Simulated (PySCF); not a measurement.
**One shape, several levels: C4H6B+ (SMILES CBc1c[cH+]1)**

Wanted: a comparison of 6 runs (HF/STO-3G, HF/def2-SVP, B3LYP/6-31G*, PBE0/pcseg-1, M06-2X/6-311G**, PBE/6-311+G**) of C4H6B+. The job is set up through a Python script.

Program for the calculation: PySCF 2.14.0.

### Step 1. The system as given

C4H6B+: 11 atoms, total charge +1, spin state singlet. As SMILES, `CBc1c[cH+]1`. The coordinates come from a GFN2-xTB relaxation. This is one conformer, not always the lowest.

Bond lengths: C1–B2 1.555 Å, B2–C3 1.496 Å, C3–C4 1.410 Å, C3–C5 1.410 Å, C4–C5 1.345 Å, C1–H6 1.091 Å, C1–H7 1.085 Å, C1–H8 1.092 Å, B2–H9 1.169 Å, C4–H10 1.067 Å, C5–H11 1.067 Å. Some angles: C1–B2–C3 122.4°, B2–C3–C4 151.5°, B2–C3–C5 151.4°, C4–C3–C5 57.0°, C3–C4–C5 61.5°, C3–C5–C4 61.5°, C1–B2–H9 120.8°, C3–B2–H9 116.8°, B2–C1–H6 110.1°, B2–C1–H7 115.8°.

### Step 2. Energy and forces at HF/STO-3G (run 1)

input.py reads:

```python
import pyscf.grad
from pyscf import gto

mol = gto.Mole()
mol.atom = '''
C   -0.908930   1.024790   1.232900
B   -0.652870   0.611290  -0.243930
C    0.363500  -0.418790  -0.623820
C    0.737940  -1.751670  -0.888270
C    1.670030  -0.788230  -1.002790
H   -0.852060   2.109060   1.334500
H   -0.258010   0.568540   1.970950
H   -1.942740   0.786880   1.491420
H   -1.258630   1.100670  -1.115150
H    0.435930  -2.774080  -0.940110
H    2.665840  -0.468460  -1.215700
'''
mol.max_memory = 1860
mol.basis = 'sto-3g'
mol.verbose = 3
mol.charge = 1
mol.spin = 0
mol.build()

hf = mol.RHF()
hf.conv_tol = 1e-10
hf.kernel()
if not hf.converged:
    hf = hf.newton().run(hf.mo_coeff, hf.mo_occ)

e_final = hf.e_tot
print(f'total energy: {e_final:.8f} hartree')
grad = hf.Gradients().kernel()
hf.analyze()
```

The run is started by

```console
OMP_NUM_THREADS=1 python input.py
```

The log of the run:

```text
converged SCF energy = -177.193374224652
total energy: -177.19337422 hartree
--------------- RHF gradients ---------------
         x                y                z
0 C     0.0037442671    -0.0032421560    -0.0116341814
1 B     0.0384313070    -0.0399777118    -0.0106288638
2 C    -0.0542960195     0.0553610362     0.0216304668
3 C     0.0023956060    -0.0343269494    -0.0052679368
4 C     0.0337249417    -0.0022090528    -0.0089273061
5 H    -0.0033046681     0.0019011743     0.0031484874
6 H     0.0001388426    -0.0001118222     0.0017447036
7 H    -0.0018589113     0.0029693415     0.0024590105
8 H    -0.0028372280     0.0033073873     0.0011926416
9 H     0.0060050003     0.0227050933     0.0014456409
10 H    -0.0221431379    -0.0063763405     0.0048373372
----------------------------------------------
**** MO energy ****
MO #1   energy= -11.4204830714506  occ= 2
MO #2   energy= -11.4195436455066  occ= 2
MO #3   energy= -11.3993611777451  occ= 2
MO #4   energy= -11.1892265840054  occ= 2
MO #5   energy= -7.66087777842316  occ= 2
MO #6   energy= -1.4743607449407   occ= 2
MO #7   energy= -1.10290864653253  occ= 2
MO #8   energy= -1.03468027126946  occ= 2
MO #9   energy= -1.0305060355534   occ= 2
MO #10  energy= -0.95245727004874  occ= 2
MO #11  energy= -0.799440937514779 occ= 2
MO #12  energy= -0.7548793185819   occ= 2
MO #13  energy= -0.746664556033299 occ= 2
MO #14  energy= -0.721385807813963 occ= 2
MO #15  energy= -0.678840004176601 occ= 2
MO #16  energy= -0.652020936868306 occ= 2
MO #17  energy= -0.632617647745496 occ= 2
MO #18  energy= -0.0296251544645245 occ= 0
MO #19  energy= -0.0102446920058206 occ= 0
MO #20  energy= 0.000495635215894907 occ= 0
MO #21  energy= 0.299311505520166  occ= 0
MO #22  energy= 0.325622134809545  occ= 0
MO #23  energy= 0.325947510898575  occ= 0
MO #24  energy= 0.402566447561323  occ= 0
MO #25  energy= 0.490950547478653  occ= 0
MO #26  energy= 0.548252387893876  occ= 0
MO #27  energy= 0.594345239833923  occ= 0
MO #28  energy= 0.60229226954711   occ= 0
MO #29  energy= 0.646048825603237  occ= 0
MO #30  energy= 0.765100774773018  occ= 0
MO #31  energy= 0.799721152475635  occ= 0
 ** Mulliken atomic charges  **
charge of    0C =     -0.17596
charge of    1B =      0.21890
charge of    2C =      0.16032
charge of    3C =      0.13297
charge of    4C =      0.13320
charge of    5H =      0.08297
charge of    6H =      0.05364
charge of    7H =      0.08381
charge of    8H =      0.00470
charge of    9H =      0.15269
charge of   10H =      0.15275

WARN: System has nonzero charge 1; the dipole moment is origin-dependent.
Location of origin: [0. 0. 0.]

Dipole moment(X, Y, Z, Debye):  3.17915, -3.44418, -2.95219
```

Run time: 4.5 s. Hardware: 1 thread of Intel Xeon at 2.50GHz (Skylake/Cascade Lake), shared host; peak memory 0.12 GiB.

### Step 3. Energy and gradient at HF/def2-SVP (run 2)

start.xyz reads:

```xyz
11

C     -0.908930     1.024790     1.232900
B     -0.652870     0.611290    -0.243930
C      0.363500    -0.418790    -0.623820
C      0.737940    -1.751670    -0.888270
C      1.670030    -0.788230    -1.002790
H     -0.852060     2.109060     1.334500
H     -0.258010     0.568540     1.970950
H     -1.942740     0.786880     1.491420
H     -1.258630     1.100670    -1.115150
H      0.435930    -2.774080    -0.940110
H      2.665840    -0.468460    -1.215700
```

run.py reads:

```python
import pyscf.grad
from pyscf import gto, scf

mol = gto.Mole()
mol.atom = 'start.xyz'
mol.verbose = 4
mol.basis = 'def2-svp'
mol.charge = 1
mol.max_memory = 1860
mol.build()

mf = scf.RHF(mol)
mf.conv_tol = 1e-10
mf.kernel()
if not mf.converged:
    mf = mf.newton().run(mf.mo_coeff, mf.mo_occ)

e_final = mf.e_tot
print('E = %.10f Eh' % e_final)
grad = mf.Gradients().kernel()
dip = mf.dip_moment()
pop, q = mf.mulliken_pop()
```

The run is started by

```console
OMP_NUM_THREADS=1 python run.py
```

The log of the run:

```text
PySCF version 2.14.0

[... 67 lines left out ...]
converged SCF energy = -179.194307974301
[... 13 lines left out ...]
WARN: System has nonzero charge 1; the dipole moment is origin-dependent.
[... 2 lines left out ...]
Dipole moment(X, Y, Z, Debye):  3.25951, -3.50267, -2.84190
[... 112 lines left out ...]
charge of   10H =      0.16564
```

It took 24 s on 1 thread of Intel Xeon at 2.50GHz (Skylake/Cascade Lake), shared host; peak memory 0.21 GiB.

Runs 3 to 5 aren't shown in full; the table further down has their settings and results.

### Step 4. Energy and forces at PBE/6-311+G(d,p) (run 6)

run.py reads:

```python
import pyscf.grad
from pyscf import gto, dft

mol = gto.M(
    atom='''
C     -0.908930     1.024790     1.232900
B     -0.652870     0.611290    -0.243930
C      0.363500    -0.418790    -0.623820
C      0.737940    -1.751670    -0.888270
C      1.670030    -0.788230    -1.002790
H     -0.852060     2.109060     1.334500
H     -0.258010     0.568540     1.970950
H     -1.942740     0.786880     1.491420
H     -1.258630     1.100670    -1.115150
H      0.435930    -2.774080    -0.940110
H      2.665840    -0.468460    -1.215700
''',
    max_memory=1860,
    basis='6-311+g**',
    verbose=3,
    spin=0,
    charge=1,
)

mf = dft.RKS(mol)
mf.xc = 'pbe'
mf.grids.level = 5
mf.conv_tol = 1e-10
mf.kernel()
if not mf.converged:
    mf = mf.newton().run(mf.mo_coeff, mf.mo_occ)

etot = mf.e_tot
print('E = %.10f Eh' % etot)
grad = mf.Gradients().kernel()
dip = mf.dip_moment()
pop, q = mf.mulliken_pop()
```

The run is started by

```console
OMP_NUM_THREADS=1 python run.py
```

The log of the run:

```text
converged SCF energy = -180.30548779858
E = -180.3054877986 Eh
--------------- RKS gradients ---------------
         x                y                z
0 C    -0.0078036633     0.0062177013     0.0050876458
1 B     0.0063439129    -0.0087953469    -0.0196920705
2 C    -0.0192843729     0.0198702197     0.0089119829
[... 7 lines of this table left out ...]
10 H    -0.0144465764    -0.0050326232     0.0030845143
----------------------------------------------

WARN: System has nonzero charge 1; the dipole moment is origin-dependent.
Location of origin: [0. 0. 0.]

Dipole moment(X, Y, Z, Debye):  2.72281, -2.93212, -2.31066
[... 158 lines left out ...]
charge of   10H =      0.22073
```

It took 2.6 min on 1 thread of Intel Xeon at 2.50GHz (Skylake/Cascade Lake), shared host; peak memory 1.7 GiB.

### Step 5. Overview of the runs

```tsv
run	level	Cartesian functions	integration grid	energy (Eh)	HOMO energy (eV)	LUMO energy (eV)	HOMO–LUMO gap (eV)	wall time
1	HF/STO-3G	no	–	-177.193374	-17.21	-0.81	16.41	4.5 s
2	HF/def2-SVP	no	–	-179.194308	-17.81	-2.84	14.97	24 s
3	B3LYP/6-31G* (Cartesian functions)	yes	5	-180.530833	-14.20	-7.21	6.99	69 s
4	PBE0/pcseg-1	no	5	-180.250662	-14.53	-7.20	7.33	85 s
5	M06-2X/6-311G**	no	5	-180.479399	-15.77	-6.19	9.58	2.9 min
6	PBE/6-311+G**	no	5	-180.305488	-13.17	-8.24	4.92	2.6 min
```

### Step 6. What came out

| quantity | value |
| --- | --- |
| run 6: total energy | -180.30549 Eh |
| run 6: HOMO energy | -13.17 eV |
| run 6: LUMO energy | -8.24 eV |
| run 6: HOMO–LUMO gap | 4.92 eV |
| run 6: largest force on an atom | 1.496 eV/Å |

In words: The HOMO–LUMO gap runs from 4.92 eV (PBE/6-311+G**) to 16.41 eV (HF/STO-3G). The two ends differ in method and basis. Totals of different functionals can't be ranked against each other. In run 1 the basis is minimal, so the values are rough. All runs together took 8.6 min, the longest 2.9 min.
